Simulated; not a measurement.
# Ti3C2: properties of a relaxed candidate, part 3 of 3

Aim: for this structure of Ti3C2, see whether it has a gap, which orbitals make up the states near it and how charge is shared, tighten the relaxation, compute its phonons and get its elastic tensor.

DFT PBE, scalar-relativistic, plane waves, PAW. The steps go on from the part before.

### Step 5. Linear response at Γ

input.yaml

```yaml
crystal:
  lattice:
    - [1.537113139, 0.8874526846, 7.5962858275]
    - [-1.537113139, 0.8874526846, 7.5962858275]
    - [0.0, -1.7749053691, 7.5962858275]
  atoms:
    - { symbol: Ti, position: [0.4368158496, 0.4368158496, 0.4368158496] }
    - { symbol: Ti, position: [0.5631841504, 0.5631841504, 0.5631841504] }
    - { symbol: Ti, position: [0.0, 0.0, 0.0] }
    - { symbol: C, position: [0.7237017397, 0.7237017397, 0.7237017397] }
    - { symbol: C, position: [0.2762982603, 0.2762982603, 0.2762982603] }
basis:
  ecutwfc: 420
kpoints:
  mp_grid: { grid: [12, 12, 12] }
hamiltonian:
  xc: pbe
scf:
  occupations: { method: fermi_dirac, width: 0.15 }
output:
  eigenvalues: true
phonons:
  method: dfpt
  eigenvectors: true
```

Command:

```
$ dft run input.yaml --threads 1 --pin off --max-ram 3072MiB --backend cpu --events-out ev --progress --plain --runs-dir out
```

The program printed:

```text
Warning: RAYON_NUM_THREADS=1 ignored (pool sized by the plan → 1); use --threads N
band count auto-derived: 28 (N_el = 44.0; filled up to band 22; 27 by the electrons, moments and atoms)
Engine: dft, aarch64-unknown-linux-gnu
Pseudopotentials: kind: paw
Pseudopotential: Ti, paw, valence charge 12, recommended cutoff 420 eV (normal), Ti.paw
Pseudopotential: C, paw, valence charge 4, recommended cutoff 420 eV (normal), C.paw
Functional definition: PBE
  parameter kappa = 0.804
  parameter beta = 0.06672455060314922
  exchange = pbe_x(kappa = kappa, mu = beta*pi^2/3)
  correlation = pbe_c(beta = beta)
Crystal: 5 atoms, lattice volume = 62.173 Å³
Basis set: ecut = 420 eV, 1201 PW (Γ), exchange–correlation on 108×108×108 points (8 copies of the dense FFT grid, shifted against one another)
Bands: 28, of which v1, the nominal top of the filled ones, is band 22 counted from 1 (21 counted from 0)
Symmetry: 12 space group operations
k-points: 476 of 1728 (irreducible under 2 space group operations, time reversal used)
Non-local potential: Ti, projectors of the file, l = 0: 3, l = 1: 2, l = 2: 3, l = 3: 1
Non-local potential: C, projectors of the file, l = 0: 2, l = 1: 2, l = 2: 1
PAW form: soft (Blöchl's): semilocal exchange-correlation on the pseudo side does not see the compensation charge
PAW one-centre angular grid: Ti, 590 points (default); XC on 64 Gauss nodes
PAW one-centre angular grid: C, 110 points (default); XC on 64 Gauss nodes
Initial density: superposition of atomic densities (neutral atoms: chi_scale 0, normalization atom), corrected by the library's trained network
Initial wavefunctions: pseudopotential atomic-orbital guess
Functional: x = pbe(κ = 0.804, μ = 0.2195149727645171), c = pbe(β = 0.06672455060314922)
SCF iter   1: F=—  HF=-8004.466695 eV  |F-HF|=—  |Δ(HF+E_count)|=         —  Δρ=5.09e-3  dr2=1.29e-2  ethr=1.77e-3  ⟨swp⟩=5.1  Hψ=109989  notcnv=0
automatic band count: the SCF goes on with 34 bands, as 28 were too few: they end inside the smearing window of the response
preconditioner: auto → Kerker (q_TF=auto, 2.576 Å⁻¹)  [metal: Δε(μ)=0.055 eV  Ē_g=7.083 eV  σ=0.150 eV  W_gap=0.09  n_scr=18 (ndim 8)  ℏωp=21.1 eV  f_vac=0.000  D(μ)=1.70/eV (n_scr^D=4)]
SCF iter   2: F=—  HF=-8004.465888 eV  |F-HF|=—  |Δ(HF+E_count)|=   8.08e-4  Δρ=3.05e-3  dr2=5.39e-3  ethr=2.92e-5  ⟨swp⟩=1.5  Hψ=20823  notcnv=0
SCF iter   3: F=—  HF=-8004.465958 eV  |F-HF|=—  |Δ(HF+E_count)|=   7.00e-5  Δρ=6.02e-4  dr2=4.45e-4  ethr=1.22e-5  ⟨swp⟩=2.0  Hψ=16959  notcnv=0
SCF iter   4: F=—  HF=-8004.465905 eV  |F-HF|=—  |Δ(HF+E_count)|=   5.32e-5  Δρ=1.83e-4  dr2=5.21e-5  ethr=1.01e-6  ⟨swp⟩=2.0  Hψ=16941  notcnv=0
SCF iter   5: F=—  HF=-8004.465899 eV  |F-HF|=—  |Δ(HF+E_count)|=   5.63e-6  Δρ=4.76e-5  dr2=3.50e-6  ethr=1.18e-7  ⟨swp⟩=2.0  Hψ=18066  notcnv=0
SCF iter   6: F=—  HF=-8004.465889 eV  |F-HF|=—  |Δ(HF+E_count)|=   1.03e-5  Δρ=1.13e-5  dr2=3.13e-7  ethr=7.97e-9  ⟨swp⟩=1.8  Hψ=17395  notcnv=0
SCF iter   7: F=—  HF=-8004.465889 eV  |F-HF|=—  |Δ(HF+E_count)|=   4.36e-8  Δρ=3.45e-6  dr2=1.95e-8  ethr=7.11e-10  ⟨swp⟩=2.1  Hψ=18990  notcnv=0
SCF iter   8: F=—  HF=-8004.465889 eV  |F-HF|=—  |Δ(HF+E_count)|=  4.74e-10  Δρ=7.77e-7  dr2=2.89e-10  ethr=4.42e-11  ⟨swp⟩=2.1  Hψ=18678  notcnv=0
SCF iter   9: F=-8004.465889 eV  HF=-8004.465889 eV  |F-HF|=1.82e-12  |Δ(HF+E_count)|=  1.42e-10  Δρ=1.29e-7  dr2=7.00e-12  ethr=1.00e-12  ⟨swp⟩=4.1  Hψ=69328  notcnv=0
SCF 1 converged in 9 iterations: F = -8004.465889 eV  dr2 = 7.00e-12
DFPT response loops at Γ: preconditioner auto → Kerker (q_TF=auto, 2.576 Å⁻¹) (partly filled bands, converged f_vac=0.000); β = 1.00, the filter's whole step (`scf.mixing.beta` (0.50) is not read by the response loops under this deck's `scf.mixing.preconditioner`; to damp them name `kerker` or `kerker_dos`, under which they read `scf.mixing.beta`, and type it under 1.00, their step now; both keys bind the ground state too); Broyden in place of MSR1
the run's response loops start from zero, take more passes and end by a threshold: the memory limit or budget leaves too little room for the subspace of the ground state's own states beside the solves, or none could be made (phonons.method)
```

Wall time 32 min (1 thread of Arm Neoverse V1, shared host).

It was stopped at the time limit.

### Step 6. Elastic constants, atoms relaxed

input.yaml: that of step 5 with these lines changed.

```diff
@@ -20,5 +20,8 @@
 output:
+  forces: true
+  stress: true
   eigenvalues: true
-phonons:
-  method: dfpt
-  eigenvectors: true
+elastic:
+  mode: relaxed_ion
+  amplitude: 0.005
+  stencil: two_point
```

Command:

```
$ dft run input.yaml --threads 1 --pin off --max-ram 3072MiB --backend cpu --events-out ev --progress --plain --runs-dir out
```

The program printed:

```text
Warning: RAYON_NUM_THREADS=1 ignored (pool sized by the plan → 1); use --threads N
band count auto-derived: 30 (N_el = 44.0; filled up to band 22; 27 by the electrons, moments and atoms)
[... 9 set-up lines as earlier in the session ...]
Crystal: 5 atoms, lattice volume = 62.173 Å³
Basis set: ecut = 420 eV, 1201 PW (Γ), exchange–correlation on 108×108×108 points (8 copies of the dense FFT grid, shifted against one another)
Bands: 30, of which v1, the nominal top of the filled ones, is band 22 counted from 1 (21 counted from 0)
[... 2 set-up lines as earlier in the session ...]
k-points: 189 of 1728
[... 8 set-up lines as earlier in the session ...]
SCF iter   1: F=—  HF=-8004.466632 eV  |F-HF|=—  |Δ(HF+E_count)|=         —  Δρ=5.08e-3  dr2=1.27e-2  ethr=1.77e-3  ⟨swp⟩=4.6  Hψ=21539  notcnv=0
preconditioner: auto → Kerker (q_TF=auto, 2.576 Å⁻¹)  [metal: Δε(μ)=0.055 eV  Ē_g=6.227 eV  σ=0.150 eV  W_gap=0.09  n_scr=18 (ndim 8)  ℏωp=21.1 eV  f_vac=0.000  D(μ)=1.70/eV (n_scr^D=4)]
SCF iter   2: F=—  HF=-8004.465909 eV  |F-HF|=—  |Δ(HF+E_count)|=   7.23e-4  Δρ=3.04e-3  dr2=5.38e-3  ethr=2.89e-5  ⟨swp⟩=1.5  Hψ=7450  notcnv=0
SCF iter   3: F=—  HF=-8004.465979 eV  |F-HF|=—  |Δ(HF+E_count)|=   6.96e-5  Δρ=6.04e-4  dr2=4.75e-4  ethr=1.22e-5  ⟨swp⟩=2.1  Hψ=6277  notcnv=0
SCF iter   4: F=—  HF=-8004.465929 eV  |F-HF|=—  |Δ(HF+E_count)|=   4.95e-5  Δρ=1.78e-4  dr2=4.20e-5  ethr=1.08e-6  ⟨swp⟩=2.2  Hψ=6350  notcnv=0
SCF iter   5: F=—  HF=-8004.465899 eV  |F-HF|=—  |Δ(HF+E_count)|=   3.06e-5  Δρ=6.23e-5  dr2=4.68e-6  ethr=9.56e-8  ⟨swp⟩=2.3  Hψ=7811  notcnv=0
SCF iter   6: F=—  HF=-8004.465900 eV  |F-HF|=—  |Δ(HF+E_count)|=   1.82e-6  Δρ=2.20e-5  dr2=5.66e-7  ethr=1.06e-8  ⟨swp⟩=2.0  Hψ=7408  notcnv=0
SCF iter   7: F=—  HF=-8004.465889 eV  |F-HF|=—  |Δ(HF+E_count)|=   1.17e-5  Δρ=5.76e-6  dr2=5.41e-8  ethr=1.29e-9  ⟨swp⟩=2.1  Hψ=7491  notcnv=0
SCF iter   8: F=—  HF=-8004.465889 eV  |F-HF|=—  |Δ(HF+E_count)|=   4.01e-9  Δρ=1.92e-6  dr2=3.57e-9  ethr=1.23e-10  ⟨swp⟩=2.0  Hψ=7127  notcnv=0
SCF iter   9: F=—  HF=-8004.465889 eV  |F-HF|=—  |Δ(HF+E_count)|=  3.12e-10  Δρ=3.45e-7  dr2=6.91e-11  ethr=8.12e-12  ⟨swp⟩=2.3  Hψ=7869  notcnv=0
SCF iter  10: F=—  HF=-8004.465889 eV  |F-HF|=—  |Δ(HF+E_count)|=  2.82e-11  Δρ=7.27e-8  dr2=2.40e-12  ethr=1.57e-13 (applied; sched 1.00e-12)  ⟨swp⟩=2.2  Hψ=7713  notcnv=0
SCF iter  11: F=—  HF=-8004.465889 eV  |F-HF|=—  |Δ(HF+E_count)|=    0.00e0  Δρ=1.50e-8  dr2=1.69e-13  ethr=5.46e-15 (applied; sched 1.00e-12)  ⟨swp⟩=2.0  Hψ=8899  notcnv=0
SCF iter  12: F=-8004.465889 eV  HF=-8004.465889 eV  |F-HF|=2.73e-12  |Δ(HF+E_count)|=  9.09e-13  Δρ=3.67e-9  dr2=8.22e-15  ethr=1.00e-12  ⟨swp⟩=4.0  Hψ=16107  notcnv=0
SCF 1 converged in 12 iterations: F = -8004.465889 eV  dr2 = 8.22e-15
relax step   1: F+E_penalty+E_count = -8004.46588873 eV  Δ(F+E_penalty+E_count) = +0.000e0 eV  max|allowed force component| = 5.192e-4 eV/Å  Δτ_max = 0.0000 Å  (12 SCF iters, accepted)
[... 2 set-up lines as earlier in the session ...]
iter 1 solved again at ethr=1.28e-7 eV; its pass at ethr=3.10e-3 eV (dr2=5.65e-5 eV) is discarded
SCF iter   1: F=—  HF=-8004.465928 eV  |F-HF|=—  |Δ(HF+E_count)|=         —  Δρ=7.29e-5  dr2=1.08e-5  ethr=1.28e-7  ⟨swp⟩=2.8  Hψ=33470  notcnv=0
preconditioner: auto → Kerker (q_TF=auto, 2.576 Å⁻¹)  [metal: Δε(μ)=0.062 eV  Ē_g=6.227 eV  σ=0.150 eV  W_gap=0.10  n_scr=18 (ndim 8)  ℏωp=21.1 eV  f_vac=0.000  D(μ)=1.71/eV (n_scr^D=4)]
SCF iter   2: F=—  HF=-8004.465898 eV  |F-HF|=—  |Δ(HF+E_count)|=   2.98e-5  Δρ=3.23e-5  dr2=3.61e-6  ethr=2.44e-8  ⟨swp⟩=1.0  Hψ=5670  notcnv=0
SCF iter   3: F=—  HF=-8004.465889 eV  |F-HF|=—  |Δ(HF+E_count)|=   9.11e-6  Δρ=7.41e-6  dr2=2.80e-7  ethr=8.20e-9  ⟨swp⟩=1.6  Hψ=5972  notcnv=0
SCF iter   4: F=—  HF=-8004.465889 eV  |F-HF|=—  |Δ(HF+E_count)|=   4.51e-8  Δρ=3.35e-6  dr2=1.72e-8  ethr=6.37e-10  ⟨swp⟩=2.0  Hψ=6334  notcnv=0
SCF iter   5: F=—  HF=-8004.465889 eV  |F-HF|=—  |Δ(HF+E_count)|=   4.14e-9  Δρ=1.50e-6  dr2=2.21e-9  ethr=3.90e-11  ⟨swp⟩=2.0  Hψ=7231  notcnv=0
SCF iter   6: F=—  HF=-8004.465889 eV  |F-HF|=—  |Δ(HF+E_count)|=  4.87e-10  Δρ=3.83e-7  dr2=8.86e-11  ethr=5.03e-12  ⟨swp⟩=2.1  Hψ=7820  notcnv=0
SCF iter   7: F=—  HF=-8004.465889 eV  |F-HF|=—  |Δ(HF+E_count)|=  3.64e-12  Δρ=6.75e-8  dr2=3.80e-12  ethr=2.01e-13 (applied; sched 1.00e-12)  ⟨swp⟩=2.2  Hψ=6778  notcnv=0
SCF iter   8: F=—  HF=-8004.465889 eV  |F-HF|=—  |Δ(HF+E_count)|=  9.09e-13  Δρ=1.64e-8  dr2=2.21e-13  ethr=8.64e-15 (applied; sched 1.00e-12)  ⟨swp⟩=2.5  Hψ=9488  notcnv=0
SCF iter   9: F=-8004.465889 eV  HF=-8004.465889 eV  |F-HF|=0.00e0  |Δ(HF+E_count)|=  9.09e-13  Δρ=3.92e-9  dr2=1.21e-14  ethr=1.00e-12  ⟨swp⟩=4.0  Hψ=15794  notcnv=0
SCF 2 converged in 9 iterations: F = -8004.465889 eV  dr2 = 1.21e-14
relax step   2: F+E_penalty+E_count = -8004.46588874 eV  Δ(F+E_penalty+E_count) = -1.566e-8 eV  max|allowed force component| = 2.215e-4 eV/Å  Δτ_max = 0.0000 Å  (9 SCF iters, accepted)
[... 1 set-up line as earlier in the session ...]
iter 1 solved again at ethr=1.56e-11 eV; its pass at ethr=3.10e-3 eV (dr2=6.88e-9 eV) is discarded
SCF iter   1: F=—  HF=-8004.465917 eV  |F-HF|=—  |Δ(HF+E_count)|=         —  Δρ=2.13e-6  dr2=6.63e-9  ethr=1.56e-11  ⟨swp⟩=2.0  Hψ=24290  notcnv=0
preconditioner: auto → Kerker (q_TF=auto, 2.576 Å⁻¹)  [metal: Δε(μ)=0.062 eV  Ē_g=6.228 eV  σ=0.150 eV  W_gap=0.10  n_scr=18 (ndim 8)  ℏωp=21.1 eV  f_vac=0.000  D(μ)=1.71/eV (n_scr^D=4)]
SCF iter   2: F=—  HF=-8004.465889 eV  |F-HF|=—  |Δ(HF+E_count)|=   2.87e-5  Δρ=1.17e-6  dr2=2.32e-9  ethr=1.51e-11  ⟨swp⟩=2.0  Hψ=9961  notcnv=0
SCF iter   3: F=—  HF=-8004.465889 eV  |F-HF|=—  |Δ(HF+E_count)|=  3.04e-10  Δρ=3.09e-7  dr2=2.61e-11  ethr=5.28e-12  ⟨swp⟩=2.3  Hψ=7059  notcnv=0
SCF iter   4: F=—  HF=-8004.465889 eV  |F-HF|=—  |Δ(HF+E_count)|=  7.28e-12  Δρ=1.42e-7  dr2=5.35e-12  ethr=5.94e-14 (applied; sched 1.00e-12)  ⟨swp⟩=2.0  Hψ=7869  notcnv=0
SCF iter   5: F=—  HF=-8004.465889 eV  |F-HF|=—  |Δ(HF+E_count)|=  3.64e-12  Δρ=3.57e-8  dr2=7.76e-13  ethr=1.22e-14 (applied; sched 1.00e-12)  ⟨swp⟩=2.1  Hψ=7425  notcnv=0
iter 6 did not close the SCF: its close was put off for the readings that it lacked (scf_convergence_deferred on its scf_iter line)
SCF iter   6: F=-8004.465889 eV  HF=-8004.465889 eV  |F-HF|=2.73e-12  |Δ(HF+E_count)|=  2.73e-12  Δρ=8.03e-9  dr2=4.02e-14  ethr=1.76e-15 (applied; sched 1.00e-12)  ⟨swp⟩=2.1  Hψ=7860  notcnv=0
iter 7 did not close the SCF: its close was put off for the readings that it lacked (scf_convergence_deferred on its scf_iter line)
SCF iter   7: F=-8004.465889 eV  HF=-8004.465889 eV  |F-HF|=9.09e-13  |Δ(HF+E_count)|=  3.64e-12  Δρ=2.86e-9  dr2=2.82e-15  ethr=2.27e-16 (applied; sched 1.00e-12)  ⟨swp⟩=1.0  Hψ=5670  notcnv=0
iter 8 did not close the SCF: its close was put off for the readings that it lacked (scf_convergence_deferred on its scf_iter line)
SCF iter   8: F=-8004.465889 eV  HF=-8004.465889 eV  |F-HF|=0.00e0  |Δ(HF+E_count)|=  2.73e-12  Δρ=4.82e-10  dr2=3.39e-16  ethr=2.27e-16 (applied; sched 1.00e-12)  ⟨swp⟩=1.0  Hψ=5670  notcnv=0
iter 9 did not close the SCF: its close was put off for the readings that it lacked (scf_convergence_deferred on its scf_iter line)
SCF iter   9: F=-8004.465889 eV  HF=-8004.465889 eV  |F-HF|=9.09e-13  |Δ(HF+E_count)|=  1.82e-12  Δρ=1.55e-10  dr2=5.39e-17  ethr=2.27e-16 (applied; sched 1.00e-12)  ⟨swp⟩=1.0  Hψ=5670  notcnv=0
SCF iter  10: F=-8004.465889 eV  HF=-8004.465889 eV  |F-HF|=1.82e-12  |Δ(HF+E_count)|=  3.64e-12  Δρ=7.12e-11  dr2=4.04e-18  ethr=1.00e-12  ⟨swp⟩=1.2  Hψ=12136  notcnv=0
SCF 3 converged in 10 iterations: F = -8004.465889 eV  dr2 = 4.04e-18
relax step   3: F+E_penalty+E_count = -8004.46588875 eV  Δ(F+E_penalty+E_count) = -2.374e-9 eV  max|allowed force component| = 5.196e-5 eV/Å  Δτ_max = 0.0000 Å  (10 SCF iters, accepted)
[... from here on, the SCF cycles and remarks between the steps are left out ...]
relax step   4: F+E_penalty+E_count = -8004.46588875 eV  Δ(F+E_penalty+E_count) = -4.820e-10 eV  max|allowed force component| = 1.217e-6 eV/Å  Δτ_max = 0.0000 Å  (10 SCF iters, accepted)
relax step   1: F+E_penalty+E_count = -8004.46392984 eV  Δ(F+E_penalty+E_count) = +0.000e0 eV  max|allowed force component| = 5.710e-2 eV/Å  Δτ_max = 0.0000 Å  (12 SCF iters, accepted)
relax step   2: F+E_penalty+E_count = -8004.46413923 eV  Δ(F+E_penalty+E_count) = -2.094e-4 eV  max|allowed force component| = 5.469e-3 eV/Å  Δτ_max = 0.0037 Å  (11 SCF iters, accepted)
relax step   3: F+E_penalty+E_count = -8004.46414297 eV  Δ(F+E_penalty+E_count) = -3.743e-6 eV  max|allowed force component| = 2.153e-3 eV/Å  Δτ_max = 0.0004 Å  (8 SCF iters, accepted)
relax step   4: F+E_penalty+E_count = -8004.46414352 eV  Δ(F+E_penalty+E_count) = -5.487e-7 eV  max|allowed force component| = 1.461e-5 eV/Å  Δτ_max = 0.0003 Å  (8 SCF iters, accepted)
relax step   1: F+E_penalty+E_count = -8004.46399202 eV  Δ(F+E_penalty+E_count) = +0.000e0 eV  max|allowed force component| = 5.566e-2 eV/Å  Δτ_max = 0.0000 Å  (12 SCF iters, accepted)
relax step   2: F+E_penalty+E_count = -8004.46419764 eV  Δ(F+E_penalty+E_count) = -2.056e-4 eV  max|allowed force component| = 2.695e-3 eV/Å  Δτ_max = 0.0036 Å  (11 SCF iters, accepted)
relax step   3: F+E_penalty+E_count = -8004.46419826 eV  Δ(F+E_penalty+E_count) = -6.114e-7 eV  max|allowed force component| = 7.849e-5 eV/Å  Δτ_max = 0.0002 Å  (8 SCF iters, accepted)
relax step   4: F+E_penalty+E_count = -8004.46419826 eV  Δ(F+E_penalty+E_count) = -4.284e-10 eV  max|allowed force component| = 6.879e-6 eV/Å  Δτ_max = 0.0000 Å  (10 SCF iters, accepted)
relax step   1: F+E_penalty+E_count = -8004.46410929 eV  Δ(F+E_penalty+E_count) = +0.000e0 eV  max|allowed force component| = 7.723e-2 eV/Å  Δτ_max = 0.0000 Å  (12 SCF iters, accepted)
relax step   2: F+E_penalty+E_count = -8004.46455416 eV  Δ(F+E_penalty+E_count) = -4.449e-4 eV  max|allowed force component| = 4.525e-3 eV/Å  Δτ_max = 0.0059 Å  (11 SCF iters, accepted)
relax step   3: F+E_penalty+E_count = -8004.46455535 eV  Δ(F+E_penalty+E_count) = -1.192e-6 eV  max|allowed force component| = 9.276e-5 eV/Å  Δτ_max = 0.0003 Å  (8 SCF iters, accepted)
relax step   4: F+E_penalty+E_count = -8004.46455536 eV  Δ(F+E_penalty+E_count) = -4.884e-10 eV  max|allowed force component| = 2.131e-6 eV/Å  Δτ_max = 0.0000 Å  (10 SCF iters, accepted)
relax step   1: F+E_penalty+E_count = -8004.46410332 eV  Δ(F+E_penalty+E_count) = +0.000e0 eV  max|allowed force component| = 7.643e-2 eV/Å  Δτ_max = 0.0000 Å  (12 SCF iters, accepted)
relax step   2: F+E_penalty+E_count = -8004.46455880 eV  Δ(F+E_penalty+E_count) = -4.555e-4 eV  max|allowed force component| = 3.473e-3 eV/Å  Δτ_max = 0.0056 Å  (11 SCF iters, accepted)
relax step   3: F+E_penalty+E_count = -8004.46455983 eV  Δ(F+E_penalty+E_count) = -1.030e-6 eV  max|allowed force component| = 6.372e-6 eV/Å  Δτ_max = 0.0003 Å  (9 SCF iters, accepted)
relax step   1: F+E_penalty+E_count = -8004.46523674 eV  Δ(F+E_penalty+E_count) = +0.000e0 eV  max|allowed force component| = 6.280e-2 eV/Å  Δτ_max = 0.0000 Å  (11 SCF iters, accepted)
relax step   2: F+E_penalty+E_count = -8004.46601234 eV  Δ(F+E_penalty+E_count) = -7.756e-4 eV  max|allowed force component| = 2.867e-2 eV/Å  Δτ_max = 0.0098 Å  (10 SCF iters, accepted)
SCF iter   1: F=—  HF=-8004.466176 eV  |F-HF|=—  |Δ(HF+E_count)|=         —  Δρ=5.48e-4  dr2=6.81e-5  ethr=1.68e-6  ⟨swp⟩=7.5  Hψ=46933  notcnv=0
preconditioner: auto → Kerker (q_TF=auto, 2.576 Å⁻¹)  [metal: Δε(μ)=0.044 eV  Ē_g=6.228 eV  σ=0.150 eV  W_gap=0.07  n_scr=18 (ndim 8)  ℏωp=21.1 eV  f_vac=0.000  D(μ)=1.71/eV (n_scr^D=4)]
SCF iter   2: F=—  HF=-8004.466138 eV  |F-HF|=—  |Δ(HF+E_count)|=   3.75e-5  Δρ=2.94e-4  dr2=2.13e-5  ethr=1.55e-7  ⟨swp⟩=1.0  Hψ=18095  notcnv=0
SCF iter   3: F=—  HF=-8004.466138 eV  |F-HF|=—  |Δ(HF+E_count)|=   1.87e-7  Δρ=3.38e-5  dr2=5.25e-7  ethr=4.84e-8  ⟨swp⟩=2.0  Hψ=23607  notcnv=0
SCF iter   4: F=—  HF=-8004.466128 eV  |F-HF|=—  |Δ(HF+E_count)|=   1.05e-5  Δρ=8.88e-6  dr2=3.08e-8  ethr=1.19e-9  ⟨swp⟩=2.1  Hψ=21868  notcnv=0
SCF iter   5: F=—  HF=-8004.466128 eV  |F-HF|=—  |Δ(HF+E_count)|=   4.22e-9  Δρ=1.21e-6  dr2=9.91e-10  ethr=7.01e-11  ⟨swp⟩=2.5  Hψ=19580  notcnv=0
SCF iter   6: F=—  HF=-8004.466128 eV  |F-HF|=—  |Δ(HF+E_count)|=  8.73e-11  Δρ=3.79e-7  dr2=1.24e-10  ethr=2.25e-12  ⟨swp⟩=2.8  Hψ=25137  notcnv=0
SCF iter   7: F=—  HF=-8004.466128 eV  |F-HF|=—  |Δ(HF+E_count)|=  9.09e-12  Δρ=1.55e-7  dr2=3.17e-11  ethr=2.82e-13 (applied; sched 1.00e-12)  ⟨swp⟩=2.5  Hψ=24559  notcnv=0
SCF iter   8: F=—  HF=-8004.466128 eV  |F-HF|=—  |Δ(HF+E_count)|=  4.55e-12  Δρ=3.86e-8  dr2=2.74e-12  ethr=7.21e-14 (applied; sched 1.00e-12)  ⟨swp⟩=2.1  Hψ=18132  notcnv=0
SCF iter   9: F=—  HF=-8004.466128 eV  |F-HF|=—  |Δ(HF+E_count)|=  9.09e-13  Δρ=1.01e-8  dr2=1.12e-13  ethr=6.22e-15 (applied; sched 1.00e-12)  ⟨swp⟩=2.1  Hψ=17315  notcnv=0
SCF iter  10: F=-8004.466128 eV  HF=-8004.466128 eV  |F-HF|=0.00e0  |Δ(HF+E_count)|=    0.00e0  Δρ=2.42e-9  dr2=2.96e-15  ethr=1.00e-12  ⟨swp⟩=3.9  Hψ=38840  notcnv=0
SCF 27 converged in 10 iterations: F = -8004.466128 eV  dr2 = 2.96e-15
relax step   3: F+E_penalty+E_count = -8004.46612790 eV  Δ(F+E_penalty+E_count) = -1.156e-4 eV  max|allowed force component| = 3.951e-3 eV/Å  Δτ_max = 0.0051 Å  (10 SCF iters, accepted)
SCF iter   1: F=—  HF=-8004.466157 eV  |F-HF|=—  |Δ(HF+E_count)|=         —  Δρ=3.72e-5  dr2=1.05e-6  ethr=5.20e-9  ⟨swp⟩=7.3  Hψ=54688  notcnv=0
preconditioner: auto → Kerker (q_TF=auto, 2.576 Å⁻¹)  [metal: Δε(μ)=0.045 eV  Ē_g=6.228 eV  σ=0.150 eV  W_gap=0.08  n_scr=18 (ndim 8)  ℏωp=21.1 eV  f_vac=0.000  D(μ)=1.71/eV (n_scr^D=4)]
SCF iter   2: F=—  HF=-8004.466128 eV  |F-HF|=—  |Δ(HF+E_count)|=   2.92e-5  Δρ=2.07e-5  dr2=3.54e-7  ethr=2.39e-9  ⟨swp⟩=1.0  Hψ=18088  notcnv=0
SCF iter   3: F=—  HF=-8004.466128 eV  |F-HF|=—  |Δ(HF+E_count)|=   1.03e-7  Δρ=2.84e-6  dr2=8.79e-9  ethr=8.05e-10  ⟨swp⟩=2.0  Hψ=18731  notcnv=0
SCF iter   4: F=—  HF=-8004.466128 eV  |F-HF|=—  |Δ(HF+E_count)|=   1.46e-9  Δρ=7.45e-7  dr2=1.35e-9  ethr=2.00e-11  ⟨swp⟩=2.3  Hψ=17009  notcnv=0
SCF iter   5: F=—  HF=-8004.466128 eV  |F-HF|=—  |Δ(HF+E_count)|=  2.22e-10  Δρ=2.56e-7  dr2=9.92e-11  ethr=3.06e-12  ⟨swp⟩=2.0  Hψ=15087  notcnv=0
SCF iter   6: F=—  HF=-8004.466128 eV  |F-HF|=—  |Δ(HF+E_count)|=  2.18e-11  Δρ=1.01e-7  dr2=9.60e-12  ethr=2.25e-13 (applied; sched 1.00e-12)  ⟨swp⟩=2.0  Hψ=18345  notcnv=0
Step cancelled. What follows is not a result of the run: it is the report of the last solve that finished, which converged after 10 SCF iterations.
Free energy (F): -8004.466128 eV
Harris-Foulkes:  -8004.466128 eV  (|F-HF|=0.00e0)
Internal energy: -8004.324974 eV  (E = F + TS)
E sigma→0 (E₀):  -8004.395551 eV
Entropy (-TS):   -0.141154 eV (-28.231 meV/atom)
Fermi energy:    13.332656 eV
--- Per-component energies (eV) ---
  E_band       = -434.579995
  E_kinetic    = 998.261224
  E_local      = -2909.564902  (includes V_loc(G=0)·N_el)
  E_nonlocal   = 73.106722
  E_hartree    = 1207.944976
  E_xc         = -392.079842
  E_vxc        = -489.818256  (∫ρ·V_xc dr)
  E_paw        = -3338.842050  (= ΣΔE_a)
  E_vpaw       = -522.455138  (= ΣTr[D̂ρ^β])
  E_aug_tail   = 0.000402  (compensation charges beyond the density's cutoff)
  E_ewald      = -3643.151504
  E_smearing   = -0.141154  (= −TS)
  E_closure    = -0.000000  (closes the sum)
  Σ components = -8004.466128   (vs F -8004.466128, Δ=0.00e0)
--- Forces (eV/Å), atoms counted from 1 ---
  atom   1  Ti     0.00000000    -0.00256015    -0.00077784
  atom   2  Ti     0.00000000     0.00256015     0.00077784
  atom   3  Ti     0.00000000     0.00000000     0.00000000
  atom   4  C      0.00000000     0.00395055     0.00081344
  atom   5  C      0.00000000    -0.00395055    -0.00081344
  max |Σ_I F_I| component: 0.00e0 eV/Å
End of that report.
Error: SIGTERM received: cancelled by the caller after 6 completed SCF iterations
```

It took 19 min on 1 thread of Arm Neoverse V1, shared host.

It was stopped at the time limit.

### Step 7. Outcome

What follows sums up all 3 parts.

```
                 quantity                         value
                      gap                  none (metal)
states at the Fermi level          1.27 per eV per cell
            Bader charges  Ti +1.09 to +1.64, C -1.91 e
```

Bands cross the Fermi level: a metal at this level of theory. Of the projected weight within 0.25 eV of the Fermi level, the largest part is Ti 3d (92 %). Bader charges reach 1.9 e, so charge transfer in this metal is strong.
